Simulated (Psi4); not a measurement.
# TiCl4 (titanium tetrachloride), step by step, part 3 of 3

Psi4 1.11.

**5. The doublet cation: a structure relaxation at UMP2/6-31G(d) (density fitting, density fitting for correlation, Cartesian functions) (run 4)**

Input file input.in:

```
memory 1600 MB

molecule {
  1 2
  Cl    -1.025685    -0.069217     1.904964
  Ti     0.000000     0.000000     0.000000
  Cl     1.752540    -1.268183     0.077628
  Cl    -1.327799    -0.698829    -1.560226
  Cl     0.600944     2.036219    -0.422367
  symmetry c1
}

set {
  basis                   6-31G*
  reference               uhf
  freeze_core             true
  soscf                   true
  soscf_start_convergence 0.001
  maxiter                 100
}

e, wfn = optimize("mp2", return_wfn=True)
```

Run with:

```console
psi4 -n 1 input.in input.out
```

input.out:

```text
Psi4 1.11 release

gradient() will perform analytic gradient computation.
    For method 'MP2', SCF Algorithm Type (re)set to DISK_DF.

   => Loading Basis Set <=

    Name: 6-31G*
    Role: ORBITAL
    Keyword: BASIS

         ---------------------------------------------------------
                                   SCF
                              UHF Reference
                        1 Threads,   1525 MiB Core
         ---------------------------------------------------------

  ==> Geometry <==

    Molecular point group: c1
    Full point group: C1

    Geometry (in Angstrom), charge = 1, multiplicity = 2:

       Center              X                  Y                   Z               Mass
    ------------   -----------------  -----------------  -----------------  -----------------
         CL          -1.025685000000    -0.069215138205     1.904964186179    34.968852682000
         TI          -0.000000000000     0.000001861795     0.000000186179    47.947941980000
         CL           1.752540000000    -1.268181138205     0.077628186179    34.968852682000
         CL          -1.327799000000    -0.698827138205    -1.560225813821    34.968852682000
         CL           0.600944000000     2.036220861795    -0.422366813821    34.968852682000

  Running in c1 symmetry.

  Rotational constants: A =      0.03858  B =      0.03858  C =      0.03858 [cm^-1]
  Rotational constants: A =   1156.62347  B =   1156.62149  C =   1156.62066 [MHz]
  Nuclear repulsion =  625.300836176467669

  Charge       = 1
  Multiplicity = 2
  Electrons    = 89
  Nalpha       = 45
  Nbeta        = 44

  ==> Algorithm <==

  SCF Algorithm Type is DISK_DF.
  DIIS enabled.
  MOM disabled.
  Fractional occupation disabled.
  Guess Type is SAD.
  Energy threshold   = 1.00e-10
  Density threshold  = 1.00e-10
  Integral threshold = 1.00e-12

  ==> Primary Basis <==

  Basis Set: 6-31G*
    Blend: 6-31G*
    Number of shells: 44
    Number of basis functions: 115
    Number of Cartesian functions: 115
    Spherical Harmonics?: false
    Max angular momentum: 3

   => Loading Basis Set <=

    Name: (6-31G* AUX)
    Role: JKFIT
    Keyword: DF_BASIS_SCF

  ==> Integral Setup <==

  ==> DiskDFJK: Density-Fitted J/K Matrices <==

    J tasked:                  Yes
    K tasked:                  Yes
    wK tasked:                  No
    Integrals threads:           1
    Memory [MiB]:             1144
    Algorithm:                Core
    Integral Cache:           SAVE
    Schwarz Cutoff:          1E-12
    Fitting Condition:       1E-10

   => Auxiliary Basis Set <=

  Basis Set: (6-31G* AUX)
    Blend: CC-PVDZ-JKFIT + DEF2-UNIVERSAL-JKFIT
    Number of shells: 202
    Number of basis functions: 897
    Number of Cartesian functions: 897
    Spherical Harmonics?: false
    Max angular momentum: 6

  Minimum eigenvalue in the overlap matrix is 5.5483244003E-03.
  Reciprocal condition number of the overlap matrix is 9.2543920280E-04.
    Using symmetric orthogonalization.

  ==> Pre-Iterations <==

  SCF Guess: Superposition of Atomic Densities via on-the-fly atomic UHF (no occupation information).

   -------------------------
    Irrep   Nso     Nmo
   -------------------------
     A        115     115
   -------------------------
    Total     115     115
   -------------------------

  ==> Iterations <==

                           Total Energy        Delta E     RMS |[F,P]|

   @DF-UHF iter SAD: -2685.40038781112344   -2.68540e+03   0.00000e+00
   @DF-UHF iter   1: -2685.77041658897724   -3.70029e-01   6.14875e-03 ADIIS/DIIS
   @DF-UHF iter   2: -2684.45168807186883    1.31873e+00   1.94562e-02 ADIIS/DIIS
   @DF-UHF iter   3: -2686.05096862471601   -1.59928e+00   1.58529e-03 ADIIS/DIIS
   @DF-UHF iter   4: -2686.06989315574583   -1.89245e-02   3.05040e-04 ADIIS/DIIS
   @DF-UHF iter   5: -2686.07307436428709   -3.18121e-03   2.10281e-04 SOSCF, nmicro=5
   @DF-UHF iter   6: -2685.73393636051514    3.39138e-01   5.02142e-03 SOSCF, nmicro=5
   @DF-UHF iter   7: -2685.98184963565973   -2.47913e-01   1.26399e-03 ADIIS/DIIS
   @DF-UHF iter   8: -2686.07384423964459   -9.19946e-02   2.55211e-04 ADIIS/DIIS
   @DF-UHF iter   9: -2686.07589466259014   -2.05042e-03   1.72257e-04 SOSCF, nmicro=5
[... 25 lines of further cycles ...]
   @DF-UHF iter  35: -2686.08119154762926   -4.54747e-13   3.23211e-09 SOSCF, nmicro=5
   @DF-UHF iter  36: -2686.08119154762835    9.09495e-13   1.30119e-09 SOSCF, nmicro=5
   @DF-UHF iter  37: -2686.08119154762744    9.09495e-13   1.36491e-09 SOSCF, nmicro=5
   @DF-UHF iter  38: -2686.08119154762926   -1.81899e-12   5.53252e-10 SOSCF, nmicro=5
   @DF-UHF iter  39: -2686.08119154762835    9.09495e-13   5.78082e-10 SOSCF, nmicro=5
   @DF-UHF iter  40: -2686.08119154762790    4.54747e-13   2.35830e-10 SOSCF, nmicro=5
   @DF-UHF iter  41: -2686.08119154762880   -9.09495e-13   2.45382e-10 SOSCF, nmicro=5
   @DF-UHF iter  42: -2686.08119154762517    3.63798e-12   1.00620e-10 SOSCF, nmicro=5
   @DF-UHF iter  43: -2686.08119154762880   -3.63798e-12   1.04330e-10 SOSCF, nmicro=5
   @DF-UHF iter  44: -2686.08119154762699    1.81899e-12   4.29778e-11 SOSCF, nmicro=conv
  Energy and wave function converged.

  ==> Post-Iterations <==

   @Spin Contamination Metric:   3.036378830E-01
   @S^2 Expected:                7.500000000E-01
   @S^2 Observed:                1.053637883E+00
   @S   Expected:                5.000000000E-01
   @S   Observed:                5.000000000E-01

    Orbital Energies [Eh]
    ---------------------

    Alpha Occupied:

[... 42 lines left out ...]
    Nuclear Repulsion Energy =            625.3008361764676692
[... 132 lines left out ...]
  PCG_CONVERGENCE               => (empty)
[... 173 lines left out ...]
	   Step    Total Energy     Delta E     Max Force     RMS Force      Max Disp      RMS Disp   ~
[... 115 lines left out ...]
   @DF-UHF iter   9: -2686.06122947941776   -3.25687e-07   3.72344e-06 SOSCF, nmicro=5
[... 15 lines left out ...]
   @Spin Contamination Metric:   4.371863754E-02
[... 44 lines left out ...]
 Dipole Y            :         -0.6576144           -0.0544074           -0.7120218
[... 146 lines left out ...]
	For this energy convergence, default residual convergence is:     3.16e-07
[... 209 lines left out ...]
   @DF-UHF iter   2: -2686.07497339298561   -9.88427e-06   1.98773e-04 ADIIS/DIIS
[... 11 lines left out ...]
   @DF-UHF iter  14: -2686.07523595741304   -5.00222e-12   6.19272e-09 SOSCF, nmicro=5
[... 14 lines left out ...]
   @S   Observed:                5.000000000E-01
[... 110 lines left out ...]
  LS_THC_WEIGHTS_TOLERANCE      => (empty)
[... 113 lines left out ...]
	DF-MP2 Total Energy (a.u.)         : -2686.74425211320658
[... 176 lines left out ...]
   @DF-UHF iter   6: -2686.09137014465705   -9.09462e-07   2.16291e-06 SOSCF, nmicro=5
[... 14 lines left out ...]
   @Spin Contamination Metric:   2.705108115E-02
[... 44 lines left out ...]
 Dipole Y            :         -0.2921909           -0.1987358           -0.4909267
[... 146 lines left out ...]
	For this energy convergence, default residual convergence is:     3.16e-07
[... 209 lines left out ...]
   @DF-UHF iter   2: -2686.09371236839706   -2.83873e-03   2.01224e-04 ADIIS/DIIS
[... 11 lines left out ...]
   @DF-UHF iter  14: -2686.09628193803019    2.27374e-12   1.58031e-10 SOSCF, nmicro=5
[... 24 lines left out ...]
    Two-Electron Energy =                1630.3977603147436639
[... 154 lines left out ...]
  R_CONVERGENCE                 => (empty)
[... 223 lines left out ...]
                           Total Energy        Delta E     RMS |[F,P]|
[... 12 lines left out ...]
   @DF-UHF iter  11: -2686.10142657716824   -1.81899e-12   2.83983e-09 SOSCF, nmicro=5
[... 21 lines left out ...]
  @DF-UHF Final Energy: -2686.10142657717051
[... 105 lines left out ...]
  MBIS_D_CONVERGENCE            => (empty)
[... 199 lines left out ...]
	Measures of convergence in internal coordinates in au.
[... 142 lines left out ...]
   @DF-UHF iter   4: -2686.09824621255711   -3.70221e-04   3.06300e-05 SOSCF, nmicro=5
[... 11 lines left out ...]
   @DF-UHF iter  16: -2686.09827835980104   -4.00178e-11   2.97088e-08 SOSCF, nmicro=5
[... 11 lines left out ...]
  Energy and wave function converged.
[... 47 lines left out ...]
 Dipole X            :         -0.2095711            0.0787394           -0.1308316
[... 146 lines left out ...]
	For this residual convergence, default PCG convergence is:     1.00e-07
[... 209 lines left out ...]
   @DF-UHF iter   1: -2686.09821188822843   -1.63616e-03   1.31109e-05 DIIS
[... 11 lines left out ...]
   @DF-UHF iter  13: -2686.09824896538157   -6.45741e-11   2.33078e-08 SOSCF, nmicro=5
[... 11 lines left out ...]
   @DF-UHF iter  25: -2686.09824896541750   -9.09495e-13   5.13357e-11 SOSCF, nmicro=conv
[... 24 lines left out ...]
    Total Energy =                      -2686.0982489654170422
[... 169 lines left out ...]
	Warning: cc_lambda option is changed to TRUE
[... 209 lines left out ...]
   @DF-UHF iter   0: -2686.09560761263901   -2.68610e+03   1.70371e-04
[... 11 lines left out ...]
   @DF-UHF iter  12: -2686.09834014628268   -1.56433e-09   1.85352e-07 SOSCF, nmicro=5
[... 11 lines left out ...]
   @DF-UHF iter  24: -2686.09834014733815   -1.36424e-12   9.69818e-10 SOSCF, nmicro=5
[... 15 lines left out ...]
    Final Occupation by Irrep:
[... 110 lines left out ...]
  MAX_MOGRAD_CONVERGENCE        => (empty)
[... 199 lines left out ...]
	                                 ==> Convergence Check <==
[... 89 lines left out ...]
   @DF-UHF iter   7: -2686.09834977955734   -2.27374e-12   8.78063e-09 SOSCF, nmicro=5
[... 14 lines left out ...]
   @Spin Contamination Metric:   6.324425234E-02
[... 80 lines left out ...]
 Dipole Y            :          0.1677535           -0.4533591           -0.2856055
[... 146 lines left out ...]
	For this energy convergence, default residual convergence is:     3.16e-07
[... 1 line left out ...]
 ==============================================================================
 ==============================================================================
 ==============================================================================

                       DF-MP2

 ==============================================================================
 ==============================================================================
 ==============================================================================

	MO spaces...

	 FC   AOCC   BOCC  AVIR   BVIR   FV
	------------------------------------------
	 29    16    15    70     71     0
	Reading DF integrals from disk ...
	Number of basis functions in the DF-HF basis: 897
	Number of basis functions in the DF-CC basis: 613

	Minimum required memory for amplitudes:     28.71 MB

	Computing DF-MP2 energy using SCF MOs (Canonical DF-MP2)...
	=======================================================================
	Nuclear Repulsion Energy (a.u.)    :   627.05910201494714
	DF-HF Energy (a.u.)                : -2686.09834977955825
	REF Energy (a.u.)                  : -2686.09834977955825
	Alpha-Alpha Contribution (a.u.)    :    -0.09587761667280
	Alpha-Beta Contribution (a.u.)     :    -0.47289381200560
	Beta-Beta Contribution (a.u.)      :    -0.10116790968925
	Scaled_SS Correlation Energy (a.u.):    -0.06568184212068
	Scaled_OS Correlation Energy (a.u.):    -0.56747257440672
	DF-SCS-MP2 Total Energy (a.u.)     : -2686.73150419608555
	DF-SOS-MP2 Total Energy (a.u.)     : -2686.71311173516551
	DF-SCS(N)-MP2 Total Energy (a.u.)  : -2686.44514990595553
	DF-MP2 Correlation Energy (a.u.)   :    -0.66993933836765
	DF-MP2 Total Energy (a.u.)         : -2686.76828911792609
	=======================================================================

	Computing unrelaxed response density matrices...

	Forming independent-pairs...
	Number of alpha independent-pairs:3150
	Number of beta independent-pairs :3124
	Computing the generalized Fock matrix (GFM)...
	Computing the orbital gradient...
	Forming effective orbital gradient...
	Solving orbital Z-vector equations...

	            PCG Solver
	   ------------------------------
	Iter     RMS Z Vector        RMS Residual
	----    ---------------    ---------------
	  1         9.38e-04         7.58e-04
	  2         7.52e-04         3.25e-04
	  3         3.31e-04         1.91e-04
[... 14 lines of this table left out ...]
	 18         6.09e-08         3.15e-08

	Computing the relaxed PDMs and GFM...

	total time  =         11 seconds =       0.18 minutes

	Forming Gamma^tilde...
	Backtransforming OPDM, TPDM, and GFM to the AO basis...

	total time  =          3 seconds =       0.05 minutes
    Molecular point group: c1
    Full point group: C1

    Geometry (in Bohr), charge = 1, multiplicity = 2:

       Center              X                  Y                   Z
    ------------   -----------------  -----------------  -----------------
         CL          -1.964303425010     0.045710825033     3.757285702448
         TI          -0.068790957471     0.346143197654     0.265058786639
         CL           2.778354415209    -2.726157704794    -0.524369348811
         CL          -1.838967520693    -1.831082162142    -2.941794929351
         CL           1.119240037975     4.036910840705    -0.654559808685

  -Total gradient:
     Atom            X                  Y                   Z
    ------   -----------------  -----------------  -----------------
       1        0.000012144345     0.000018151344    -0.000053762182
       2       -0.000072232971     0.000066206259     0.000009407113
       3        0.000027009163    -0.000076397171    -0.000050185912
       4        0.000068542799     0.000035597566     0.000080056685
       5       -0.000035463337    -0.000043557995     0.000014484300

    			-----------------------------------------

    			 OPTKING 3.0: for geometry optimizations

    			        with contributions from

    			-----------------------------------------

	                            ===> Fragment 1 <==

	 Z (Atomic Numbers)          Masses                          Geom
	      17.000000            34.968853         -1.96430343  0.04571083  3.75728570
	      22.000000            47.947942         -0.06879096  0.34614320  0.26505879
	      17.000000            34.968853          2.77835442 -2.72615770 -0.52436935
	      17.000000            34.968853         -1.83896752 -1.83108216 -2.94179493
	      17.000000            34.968853          1.11924004  4.03691084 -0.65455981

	 - Coordinate -           - BOHR/RAD -       - ANG/DEG -
	 R(1,2)           =         3.984831           2.108682
	 R(2,3)           =         4.262448           2.255591
	 R(2,4)           =         4.261191           2.254925
[... 18 lines of this table left out ...]
	 O(5,2,3,4)       =         0.998764          57.224975

	        --- Internal Coordinate Step in ANG or DEG, aJ/ANG or AJ/DEG ---
	-------------------------------------------------------------------------------
	           Coordinate      Previous         Force          Change          New
	           ----------      --------        ------          ------        ------
	               R(1,2)       2.10868        0.00045        0.00011       2.10879
	               R(2,3)       2.25559       -0.00068       -0.00023       2.25536
	               R(2,4)       2.25493        0.00088        0.00012       2.25505
[... 18 lines of this table left out ...]
	           O(5,2,3,4)      57.22497        0.00000        0.01824      57.24322
	-------------------------------------------------------------------------------

	                                 ==> Convergence Check <==

	Measures of convergence in internal coordinates in au.

	Criteria marked as inactive (o), active & met (*), and active & unmet ( ).

	----------------------------------------------------------------------------------------------
	   Step    Total Energy     Delta E     Max Force     RMS Force      Max Disp      RMS Disp
	----------------------------------------------------------------------------------------------
	  Convergence Criteria     1.00e-06 *    3.00e-04 *             o    1.20e-03 *             o
	----------------------------------------------------------------------------------------------
	    27   -2686.76828912   -7.56e-07 *    1.07e-04 *    4.05e-05 o    1.28e-03      6.22e-04 o  ~
	----------------------------------------------------------------------------------------------

Next Geometry in Ang
	Fragment 1 (Ang)

	   Cl  -1.0392651833   0.0234772462   1.9884520295
	   Ti  -0.0368178775   0.1832685139   0.1400610041
	   Cl   1.4703789431  -1.4419251400  -0.2767594994
	   Cl  -0.9736765331  -0.9688744946  -1.5570223753
	   Cl   0.5928918944   2.1360678304  -0.3467914001

    Final optimized geometry and variables:
    Molecular point group: c1
    Full point group: C1

    Geometry (in Angstrom), charge = 1, multiplicity = 2:

    CL          -1.039464607356     0.024189126888     1.988269967712
    TI          -0.036402606994     0.183171091827     0.140263069377
    CL           1.470241839693    -1.442620530069    -0.277484309365
    CL          -0.973139703113    -0.968966951070    -1.556730835077
    CL           0.592276321366     2.136241218408    -0.346378133777

    Psi4 run time: 0:32:32.07

[set-up sections that repeat, and orbital energies of the middle runs, are left out above]
```

On the terminal:

```text
Optimizer: Optimization complete!
```

Wall time 33 min (1 thread of Intel Xeon at 2.60GHz (Ice Lake), shared host); peak memory 0.99 GiB.

Step by step:

```csv
step,energy from the first frame kept (eV),largest force (eV/Å)
0,0.0000,2.8951
2,-0.2686,2.6231
4,-0.7274,1.6260
6,-0.8455,0.3505
8,-0.8191,1.1785
10,-0.6236,3.5607
12,-0.7695,1.0895
14,-0.7765,1.7593
16,-0.8979,1.0500
18,-0.7922,1.7161
20,-0.9220,0.1945
22,-0.9175,0.8893
24,-0.9205,0.4222
26,-0.9227,0.0057
```

After the run. Bond lengths: Cl1–Ti2 2.109 Å, Ti2–Cl3 2.256 Å, Ti2–Cl4 2.255 Å, Ti2–Cl5 2.109 Å. Angles: Cl1–Ti2–Cl3 115.2°, Cl1–Ti2–Cl4 115.1°, Cl1–Ti2–Cl5 114.5°, Cl3–Ti2–Cl4 76.7°, Cl3–Ti2–Cl5 115.2°, Cl4–Ti2–Cl5 115.1°.

**6. The energy at MP2/6-31G(d) (density fitting, density fitting for correlation, Cartesian functions) (run 5)**

Input file job.inp:

```
memory 1600 mb

molecule molecule1 {
  Cl    -1.039465     0.024187     1.988270
  Ti    -0.036403     0.183169     0.140263
  Cl     1.470242    -1.442622    -0.277484
  Cl    -0.973140    -0.968969    -1.556731
  Cl     0.592276     2.136239    -0.346378
}

set freeze_core true

E, wfn = energy('mp2/6-31G*', return_wfn=True)
```

Run with:

```console
psi4 -i job.inp -o job.out -n 1
```

job.out, shortened:

```text
[...]
  Running in c1 symmetry.
[...]
  Nuclear repulsion =  627.059106825236881
[...]
  Multiplicity = 1
[...]
  Nalpha       = 45
  Nbeta        = 45
[...]
    Number of basis functions: 115
[...]
   @DF-RHF iter   1: -2686.15881461327172   -7.39739e-01   6.42410e-03 DIIS/ADIIS
[...]
   @DF-RHF iter  14: -2686.46754535326909   -7.73070e-12   4.62340e-09 DIIS
[...]
  @DF-RHF Final Energy: -2686.46754535326909
   => Energetics <=
    Nuclear Repulsion Energy =            627.0591068252368814
    One-Electron Energy =               -4950.8601112606365859
    Two-Electron Energy =                1637.3334590821309575
    Total Energy =                      -2686.4675453532686333
[...]
```

Wall time 5.1 s (1 thread of Intel Xeon at 2.60GHz (Ice Lake), shared host); peak memory 0.34 GiB.

**7. Summary of results**

What follows sums up all 3 parts.

```
                                                                         quantity                      value
                                       run 1, MP2/6-31G*: total energy at the end             -2687.18311 Eh
                  run 1, MP2/6-31G*: correlation energy (29 core orbitals frozen)                 -670.6 mEh
                                              doublet cation, run 2: total energy             -2686.73438 Eh
doublet cation, run 2: HOMO energy (Hartree–Fock orbitals) (highest over α and β)                  -17.35 eV
 doublet cation, run 2: LUMO energy (Hartree–Fock orbitals) (lowest over α and β)                  -10.00 eV
              doublet cation, run 2: correlation energy (29 core orbitals frozen)                 -653.2 mEh
                         doublet cation, run 2: ⟨S²⟩ of the reference determinant                      1.054
                                   doublet cation, run 4: total energy at the end             -2686.76829 Eh
doublet cation, run 4: HOMO energy (Hartree–Fock orbitals) (highest over α and β)                  -17.71 eV
 doublet cation, run 4: LUMO energy (Hartree–Fock orbitals) (lowest over α and β)                   -8.70 eV
              doublet cation, run 4: correlation energy (29 core orbitals frozen)                 -669.9 mEh
                         doublet cation, run 4: ⟨S²⟩ of the reference determinant                      0.813
                                                  run 5, MP2/6-31G*: total energy             -2687.14158 Eh
                           run 5, MP2/6-31G*: HOMO energy (Hartree–Fock orbitals)                  -11.49 eV
                           run 5, MP2/6-31G*: LUMO energy (Hartree–Fock orbitals)                   -0.52 eV
                         run 5, MP2/6-31G*: HOMO–LUMO gap (Hartree–Fock orbitals)                   10.97 eV
                  run 5, MP2/6-31G*: correlation energy (29 core orbitals frozen)                 -674.0 mEh
                                                            doublet cation, run 3  no result (not converged)
          adiabatic ionisation energy (to the doublet cation, no zero-point term)                  11.288 eV
```

In words: The adiabatic ionisation energy (to the doublet cation, no zero-point term) is 11.29 eV (1089 kJ/mol). The optimisation (run 1, MP2/6-31G*) took 2 steps and changed the energy by -0.000 eV. ⟨S²⟩ (doublet cation, run 2) is 1.05 where a pure doublet has 0.75: the reference is spin-contaminated. The optimisation (doublet cation, run 4) took 27 steps and changed the energy by -0.923 eV. 1 of the 5 runs did not end normally.
